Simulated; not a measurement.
**Zn7As: from a guess to a relaxed structure**

The task: take a trial cell of Zn7As to zero force and stress.

Method: DFT PBE, scalar-relativistic, plane waves, PAW.

2 further runs of the same task are left out: 1 that didn't finish, 1 set aside as unsound or not needed.

## (1) The system as given

Symmetry: Pm-3m, No. 221, cubic system. Conventional cell: a = 6.111 Å, b = 6.111 Å, c = 6.111 Å, α = 90.00°, β = 90.00°, γ = 90.00°. Zn (site symmetry 4mm) has 1 Zn at 1.78 Å in its first shell of neighbours. Zn (site symmetry m-3m) has 6 Zn at 1.78 Å in its first shell of neighbours.

Coordinates:

```cif
data_structure
_symmetry_space_group_name_H-M 'Pm-3m'
_symmetry_Int_Tables_number 221
_cell_length_a 6.1114
_cell_length_b 6.1114
_cell_length_c 6.1114
_cell_angle_alpha 90.000
_cell_angle_beta 90.000
_cell_angle_gamma 90.000
_cell_volume 228.25
loop_
_atom_site_label
_atom_site_type_symbol
_atom_site_symmetry_multiplicity
_atom_site_Wyckoff_symbol
_atom_site_fract_x
_atom_site_fract_y
_atom_site_fract_z
_atom_site_occupancy
Zn1 Zn 6 e 0.29072 0.00000 0.00000 1
Zn2 Zn 1 a 0.00000 0.00000 0.00000 1
As1 As 1 b 0.50000 0.50000 0.50000 1
```

The cell is invented: random cell by space group and Wyckoff sites (Pm-3m, No. 221). The dimensions are guesses.

## (2) The guess as it stands, on a coarse mesh

File input.yaml:

```yaml
crystal:
  lattice:
    - [6.11137519, 0.0, 0.0]
    - [0.0, 6.11137519, 0.0]
    - [0.0, 0.0, 6.11137519]
  atoms:
    - { symbol: Zn, position: [0.29071936, 0.0, 0.0] }
    - { symbol: Zn, position: [0.70928064, 0.0, 0.0] }
    - { symbol: Zn, position: [0.0, 0.29071936, 0.0] }
    - { symbol: Zn, position: [0.0, 0.70928064, 0.0] }
    - { symbol: Zn, position: [0.0, 0.0, 0.29071936] }
    - { symbol: Zn, position: [0.0, 0.0, 0.70928064] }
    - { symbol: Zn, position: [0.0, 0.0, 0.0] }
    - { symbol: As, position: [0.5, 0.5, 0.5] }
basis:
  ecutwfc: 420
kpoints:
  mp_grid: { grid: [4, 4, 4] }
hamiltonian:
  xc: pbe
scf:
  occupations: { method: gaussian, width: 0.1 }
  lower_state_search: "off"
output:
  forces: true
  stress: true
  eigenvalues: true
```

Run with:

```sh
$ dft run input.yaml --threads 1 --pin off --max-ram 2560MiB --backend cpu --events-out ev --progress --plain --runs-dir out
```

The log of the run, shortened:

```text
Warning: RAYON_NUM_THREADS=1 ignored (pool sized by the plan → 1); use --threads N
[...]
Pseudopotentials: kind: paw
Pseudopotential: Zn, paw, valence charge 12, recommended cutoff 420 eV (normal), Zn.paw
Pseudopotential: As, paw, valence charge 15, recommended cutoff 420 eV (normal), As.paw
Functional definition: PBE
[...]
Crystal: 8 atoms, lattice volume = 228.253 Å³
Basis set: ecut = 420 eV, 4457 PW (Γ), exchange–correlation on 90×90×90 points (8 copies of the dense FFT grid, shifted against one another)
Bands: 60, of which v1, the nominal top of the filled ones, is band 50 counted from 1 (49 counted from 0)
Symmetry: 48 space group operations
Space group: Pm-3m (ITA 221), of the structure as read, at distance tolerance 6.1e-5 Å
[...]
Entropy (-TS):   -0.036422 eV (-4.553 meV/atom)
Fermi energy:    3.896655 eV
[...]
--- Forces (eV/Å), atoms counted from 1 ---
  atom   1  Zn    16.91135508     0.00000000     0.00000000
  atom   2  Zn   -16.91135508    -0.00000000     0.00000000
  atom   3  Zn    -0.00000000    16.91135508     0.00000000
  atom   4  Zn     0.00000000   -16.91135508     0.00000000
  atom   5  Zn     0.00000000     0.00000000    16.91135508
  atom   6  Zn     0.00000000     0.00000000   -16.91135508
  atom   7  Zn    -0.00000000     0.00000000     0.00000000
  atom   8  As     0.00000000     0.00000000    -0.00000000
[...]
--- Stress (GPa, compression-positive) ---
       37.583878       0.000000       0.000000
       -0.000000      37.583878       0.000000
        0.000000       0.000000      37.583878
  P = ⅓ Tr σ = 37.5839 GPa (375.839 kbar)
--- Band table (eV; the first three rows and the last of 10) ---
[...]
```

Run time: 8.2 s. Hardware: 1 thread of Intel Xeon Platinum 8488C (Sapphire Rapids), shared host; peak memory 0.57 GiB.

Read-out: pressure 37.6 GPa, largest force 16.91 eV/Å, gap on this mesh none (metal). A cheap, loose relaxation comes first.

[end of part 1 of 4]
